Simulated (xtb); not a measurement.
# GFN2-xTB run of C2H5BrGeO (SMILES [Br][GeH]1[CH2]C[O]1)

We compute a structure relaxation of C2H5BrGeO. 

Program for the calculation: xtb 6.7.1 later snapshot.

3 further runs of the same task are left out: 3 set aside as unsound or not needed.

## 1. The system as given

C2H5BrGeO: 10 atoms, total charge 0, spin state singlet. As SMILES, `[Br][GeH]1[CH2]C[O]1`. All atoms were displaced at random from a relaxed shape. The run starts from this shape.

Bond lengths: Br1–Ge2 2.329 Å, Ge2–C3 2.035 Å, C3–C4 1.558 Å, Ge2–O5 1.835 Å, C4–O5 1.294 Å, Ge2–H6 1.510 Å, C3–H7 1.149 Å, C3–H8 1.174 Å, C4–H9 1.139 Å, C4–H10 1.182 Å. Some angles: Br1–Ge2–C3 117.5°, Br1–Ge2–O5 109.9°, C3–Ge2–O5 72.5°, Ge2–C3–C4 82.2°, C3–C4–O5 106.7°, Ge2–O5–C4 98.1°, Br1–Ge2–H6 105.8°, C3–Ge2–H6 129.5°, O5–Ge2–H6 116.6°, Ge2–C3–H7 119.7°.

## 2. A geometry optimisation at GFN2-xTB

Contents of input.inp:

```
$chrg 0
$spin 0
$end
```

Contents of input.xyz:

```xyz
10
start
Br    -2.75413     0.65584     1.50682
Ge    -0.48123     0.78817     1.01443
C      0.40910    -0.86802     0.23565
C      0.41624     0.00236    -1.05604
O     -0.24757     1.07918    -0.78238
H      0.08255     1.83179     1.94809
H      1.48551    -1.13187     0.53869
H     -0.25973    -1.83236     0.18986
H     -0.17655    -0.52402    -1.87398
H      1.47544     0.16896    -1.55401
```

Command:

```
$ xtb input.xyz -o vtight --input input.inp --gfn2 > xtb.out
```

The log of the run:

```text
* xtb version 6.7.1
[...]
          :  # basis functions                  37          :
[...]
          :  # electrons                        30          :
[...]
          :  Hamiltonian                  GFN2-xTB          :
[...]
          :  net charge                          0          :
          :  unpaired electrons                  0          :
[...]
   *** convergence criteria satisfied after 16 iterations ***
[...]
   *** GEOMETRY OPTIMIZATION CONVERGED AFTER 14 ITERATIONS ***
[...]
   *** convergence criteria satisfied after 3 iterations ***
[...]
         ::                     SUMMARY                     ::
         :::::::::::::::::::::::::::::::::::::::::::::::::::::
         :: total energy             -16.945872381795 Eh    ::
         :: gradient norm              0.000079928131 Eh/a0 ::
         :: HOMO-LUMO gap              4.926851178291 eV    ::
         ::.................................................::
         :: SCC energy               -17.049295652269 Eh    ::
         :: -> isotropic ES            0.020755670754 Eh    ::
         :: -> anisotropic ES         -0.004386811367 Eh    ::
         :: -> anisotropic XC         -0.014173764597 Eh    ::
         :: -> dispersion             -0.006728803178 Eh    ::
         :: repulsion energy           0.103423270475 Eh    ::
         :: add. restraining           0.000000000000 Eh    ::
         :: total charge               0.000000000000 e     ::
         :::::::::::::::::::::::::::::::::::::::::::::::::::::
[...]
        15        2.0000           -0.4293914             -11.6843 (HOMO)
        16                         -0.2483329              -6.7575 (LUMO)
[...]
     #   Z          covCN         q      C6AA      α(0)
     1  35          0.842    -0.109   187.796    22.095
     2  32          3.940     0.328   164.799    23.036
     3   6          3.706    -0.101    22.593     6.795
     4   6          4.185     0.098    18.891     6.173
     5   8          1.625    -0.399    20.843     6.162
     6   1          0.929     0.018     2.756     2.596
     7   1          0.925     0.047     2.355     2.400
     8   1          0.925     0.059     2.216     2.328
     9   1          0.924     0.033     2.543     2.494
    10   1          0.924     0.026     2.637     2.540
[...]
     #   Z sym  total        # sym  WBO       # sym  WBO       # sym  WBO
 ---------------------------------------------------------------------------
     1  35      1.348 --     2      1.108
     2  32      3.717 --     1      1.108     5      1.039     3      0.784
                             6      0.746
     3   6      3.992 --     4      1.013     7      0.969     8      0.962
                             2      0.784     6      0.116
     4   6      3.958 --     3      1.013    10      0.982     9      0.981
                             5      0.978
     5   8      2.197 --     2      1.039     4      0.978
     6   1      1.000 --     2      0.746     3      0.116
     7   1      0.998 --     3      0.969
     8   1      0.997 --     3      0.962
     9   1      0.999 --     4      0.981
    10   1      0.999 --     4      0.982
[...]
molecular dipole:
                 x           y           z       tot (Debye)
 q only:        0.634      -0.640       0.573
   full:        2.239      -0.696      -0.075       5.963
molecular quadrupole (traceless):
[...]
          | TOTAL ENERGY              -16.945872381795 Eh   |
          | GRADIENT NORM               0.000079928131 Eh/α |
          | HOMO-LUMO GAP               4.926851178291 eV   |
           -------------------------------------------------
[...]
```

Standard error:

```text
normal termination of xtb
```

It also wrote xtbopt.xyz:

```text
10
 energy: -16.945872381795 gnorm: 0.000079928131 xtb: 6.7.1
Br          -2.71026681981226        0.66030541924074        1.53380573039034
Ge          -0.49064014420643        0.74139564765821        0.98935530420300
C            0.41222071069350       -0.86727836819312        0.20469253989421
C            0.40796738994202       -0.06329640062860       -1.10033335577884
O           -0.28347539231895        1.14186544066891       -0.76094952317523
H            0.12534127479229        1.80693320030917        1.90519210648218
H            1.40164518778760       -1.11025128620662        0.58051400631596
H           -0.20397926785140       -1.76365350372688        0.16790633030430
H           -0.12398745674478       -0.56290351984992       -1.91176109083980
H            1.41480451771842        0.18691337072813       -1.44129204779612
```

Wall time 0.086 s (1 thread of Arm Neoverse V2, shared host).

Steps, from the record of the run:

```
step  energy from the first frame kept (eV)
   0                                 0.0000
   1                                -0.5615
   2                                -0.6580
   3                                -0.6814
   4                                -0.6862
   5                                -0.6880
   6                                -0.6884
   7                                -0.6886
   8                                -0.6887
   9                                -0.6889
  10                                -0.6890
  11                                -0.6890
  12                                -0.6890
  13                                -0.6890
```

After the run. Bond lengths: Br1–Ge2 2.287 Å, Ge2–C3 2.005 Å, C3–C4 1.533 Å, Ge2–O5 1.807 Å, C4–O5 1.430 Å, Ge2–H6 1.534 Å, C3–H7 1.086 Å, C3–H8 1.088 Å, C4–H9 1.091 Å, C4–H10 1.092 Å. Some angles: Br1–Ge2–C3 120.1°, Br1–Ge2–O5 110.5°, C3–Ge2–O5 75.4°, Ge2–C3–C4 84.9°, C3–C4–O5 104.0°, Ge2–O5–C4 95.7°, Br1–Ge2–H6 105.8°, C3–Ge2–H6 127.6°, O5–Ge2–H6 112.2°, Ge2–C3–H7 117.0°.

## 3. What came out

At GFN2-xTB:

| quantity | value |
| --- | --- |
| total energy at the end | -16.94587 Eh |
| dipole moment | 5.96 D |
| HOMO energy | -11.68 eV |
| LUMO energy | -6.76 eV |
| HOMO–LUMO gap | 4.93 eV |
| dispersion energy | -17.67 kJ/mol |
| mean polarisability (D4 model) | 76.6 bohr³ |

What this shows: At the final geometry: Bond lengths: Br1–Ge2 2.287 Å, Ge2–C3 2.005 Å, C3–C4 1.533 Å, Ge2–O5 1.807 Å, C4–O5 1.430 Å, Ge2–H6 1.534 Å, C3–H7 1.086 Å, C3–H8 1.088 Å, C4–H9 1.091 Å, C4–H10 1.092 Å. Some angles: Br1–Ge2–C3 120.1°, Br1–Ge2–O5 110.5°, C3–Ge2–O5 75.4°, Ge2–C3–C4 84.9°, C3–C4–O5 104.0°, Ge2–O5–C4 95.7°, Br1–Ge2–H6 105.8°, C3–Ge2–H6 127.6°, O5–Ge2–H6 112.2°, Ge2–C3–H7 117.0°. The optimisation took 14 steps and changed the energy by -0.689 eV.
